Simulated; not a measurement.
# C4H10OS (diethyl sulfoxide) at PBE0/6-31G(d) (spherical functions)

Aim: the electronic atomisation energy of C4H10OS (diethyl sulfoxide) at PBE0/6-31G* (spherical functions), from 5 runs. 

Program for the calculation: unnamed code.

55 further runs of the same task are left out: 55 set aside as unsound or not needed. Runs told in other sessions of the task aren't counted.

## (1) The structure to begin with

C4H10OS has 16 atoms, charge 0, and is taken as a singlet. SMILES: `CCS(=O)CC`. The shape is that of a PBE0-D4/def2-TZVP optimisation. This is one conformer, not always the lowest.

Bond lengths: C1–C2 1.513 Å, C2–S3 1.817 Å, S3–O4 1.486 Å, S3–C5 1.810 Å, C5–C6 1.515 Å, C1–H7 1.092 Å, C1–H8 1.091 Å, C1–H9 1.092 Å, C2–H10 1.093 Å, C2–H11 1.094 Å, C5–H12 1.094 Å, C5–H13 1.092 Å, C6–H14 1.092 Å, C6–H15 1.092 Å, C6–H16 1.091 Å. Some angles: C1–C2–S3 113.8°, C2–S3–O4 107.0°, C2–S3–C5 98.3°, O4–S3–C5 106.7°, S3–C5–C6 109.2°, C1–C2–H10 110.9°, C1–C2–H11 113.6°, S3–C2–H10 103.3°, S3–C2–H11 106.9°, C2–C1–H7 110.2°.

## (2) The energy at PBE0/6-31G(d) (spherical functions)

Contents of input.yaml:

```yaml
crystal:
  periodic: [false, false, false]
  atoms:
    - {symbol: C, position_ang: [-0.123020, 0.241500, 2.156020]}
    - {symbol: C, position_ang: [0.469190, -0.914860, 1.380160]}
    - {symbol: S, position_ang: [-0.259830, -1.142400, -0.268340]}
    - {symbol: O, position_ang: [-1.728310, -0.972440, -0.119940]}
    - {symbol: C, position_ang: [0.362620, 0.371380, -1.040950]}
    - {symbol: C, position_ang: [-0.193760, 0.479470, -2.445930]}
    - {symbol: H, position_ang: [0.152180, 0.168120, 3.210080]}
    - {symbol: H, position_ang: [0.227550, 1.207140, 1.789040]}
    - {symbol: H, position_ang: [-1.212030, 0.218420, 2.081640]}
    - {symbol: H, position_ang: [0.263620, -1.865280, 1.879430]}
    - {symbol: H, position_ang: [1.551920, -0.842030, 1.242500]}
    - {symbol: H, position_ang: [1.454880, 0.306550, -1.032990]}
    - {symbol: H, position_ang: [0.046800, 1.214980, -0.423520]}
    - {symbol: H, position_ang: [0.137910, 1.406740, -2.917150]}
    - {symbol: H, position_ang: [0.134950, -0.355450, -3.069080]}
    - {symbol: H, position_ang: [-1.284680, 0.478150, -2.420960]}
basis:
  gaussian:
    orbitals: 6-31G_st_-spherical.json
hamiltonian:
  xc: pbe0
accuracy: high
output: {orbitals: {seedname: orbitals}}
```

The basis set 6-31G* is read from a file made from the Basis Set Exchange's data (not shown).

On the command line:

```
dft run input.yaml --threads 1 --pin off --max-ram 3480MiB --events-out events.jsonl --progress --plain --runs-dir runs
```

What it wrote:

```text
Warning: RAYON_NUM_THREADS=1 ignored (pool sized by the plan → 1); use --threads N
Functional definition: PBE0
  name "PBE0"
  parameter a = 0.25
  parameter kappa = 0.804
  parameter beta = 0.06672455060314922
  exchange = (1 - a)*pbe_x(kappa = kappa, mu = beta*pi^2/3) + a*exact_x
  correlation = pbe_c(beta = beta)
2736 factors; integrals over basis functions are off by at most 9.3e-9 eV
mean field evaluation 1: about -17170.2397 eV, gradient 6.9e1 eV
mean field evaluation 2: about -17155.6473 eV, gradient 1.1e2 eV
mean field evaluation 4: about -17180.1792 eV, gradient 4.3e0 eV
mean field evaluation 8: about -17180.7105 eV, gradient 3.5e-1 eV
mean field evaluation 16: about -17180.7107 eV, gradient 8.8e-5 eV
mean field -17180.71070771 eV, -631.3794730045 hartree, gradient 3.5e-8 eV, S^2 0.000000; 0 other end points of the search recorded, 0 dependent functions left out
reference -17180.71070977 eV, -631.3794730800 hartree; 29, 29 occupied and 79, 79 virtual orbitals, 2736 factors
Total energy: -17180.71070977 eV, -631.3794730800 hartree
```

It took 9 s on 1 thread of Intel Xeon 6975P-C (Granite Rapids), shared host; peak memory 0.49 GiB.

## (3) The C atom at the same level

Contents of molecule.yaml:

```yaml
crystal:
  periodic: [false, false, false]
  atoms:
    - {symbol: C, position_ang: [0.000000, 0.000000, 0.000000]}
basis:
  gaussian: {orbitals: 6-31G_st_-spherical.json}
magnetization: {spin_polarized: true, initial_magnetization: 2}
hamiltonian: {xc: pbe0}
accuracy: high
```

The basis set 6-31G* is read from a file made from the Basis Set Exchange's data (not shown).

Run the same way, it converges to -37.79246 Eh (log not shown).

## (4) The H atom

Contents of molecule.yaml:

```yaml
crystal:
  periodic: [false, false, false]
  atoms:
    - {symbol: H, position_ang: [0.000000, 0.000000, 0.000000]}
basis:
  gaussian:
    orbitals: "6-31G*"
accuracy: high
magnetization:
  spin_polarized: true
  initial_magnetization: 1
hamiltonian:
  xc: {name: PBE0}
```

Run the same way, it converges to -0.49911 Eh (log not shown).

## (5) The O atom

Contents of molecule.yaml:

```yaml
crystal:
  periodic: [false, false, false]
  atoms:
    - {symbol: O, position_ang: [0.000000, 0.000000, 0.000000]}
basis:
  gaussian:
    orbitals: 6-31G_st_-spherical.json
magnetization:
  spin_polarized: true
  initial_magnetization: 2
hamiltonian:
  xc: {name: PBE0}
accuracy: high
```

The basis set 6-31G* is read from a file made from the Basis Set Exchange's data (not shown).

On the command line:

```
dft run molecule.yaml --threads 1 --pin off --max-ram 3480MiB --events-out events.jsonl --progress --plain --runs-dir runs
```

What it wrote, shortened:

```text
Warning: RAYON_NUM_THREADS=1 ignored (pool sized by the plan → 1); use --threads N
[... 7 set-up lines as earlier in the session ...]
96 factors; integrals over basis functions are off by at most 1.4e-9 eV
mean field evaluation 1: about -2040.3202 eV, gradient 4.9e0 eV
mean field evaluation 2: about -2040.3952 eV, gradient 2.2e0 eV
mean field evaluation 4: about -2040.4150 eV, gradient 2.3e-2 eV
mean field evaluation 8: about -2040.4147 eV, gradient 2.0e-4 eV
mean field -2040.41474199 eV, -74.9838587253 hartree, gradient 1.6e-9 eV, S^2 2.002340; 0 other end points of the search recorded, 0 dependent functions left out
reference -2040.41474244 eV, -74.9838587418 hartree; 5, 3 occupied and 9, 11 virtual orbitals, 96 factors
Total energy: -2040.41474244 eV, -74.9838587418 hartree
```

It took 0.16 s on 1 thread of Intel Xeon 6975P-C (Granite Rapids), shared host.

## (6) The S atom, same level

Contents of input.yaml:

```yaml
crystal:
  periodic: [false, false, false]
  atoms:
    - {symbol: S, position_ang: [0.000000, 0.000000, 0.000000]}
basis:
  gaussian:
    orbitals: 6-31G_st_-spherical.json
total_charge: 0
magnetization:
  spin_polarized: true
  initial_magnetization: 2
hamiltonian:
  xc: {name: PBE0}
accuracy: high
```

The basis set 6-31G* is read from a file made from the Basis Set Exchange's data (not shown).

Run the same way, it converges to -397.94477 Eh (log not shown).

## (7) Summary of results

Level: PBE0/6-31G* (spherical functions).

```
                     quantity          value
       molecule: total energy  -631.37947 Eh
        molecule: HOMO energy       -6.17 eV
        molecule: LUMO energy        1.64 eV
      molecule: HOMO–LUMO gap        7.81 eV
         C atom: total energy   -37.79246 Eh
                 C atom: ⟨S²⟩          2.002
         H atom: total energy    -0.49911 Eh
                 H atom: ⟨S²⟩          0.750
         O atom: total energy   -74.98386 Eh
                 O atom: ⟨S²⟩          2.002
         S atom: total energy  -397.94477 Eh
                 S atom: ⟨S²⟩          2.002
electronic atomisation energy      62.312 eV
```

In words: Taking the molecule apart into free atoms costs 62.31 eV (6012 kJ/mol), before zero-point energy and without spin-orbit coupling.
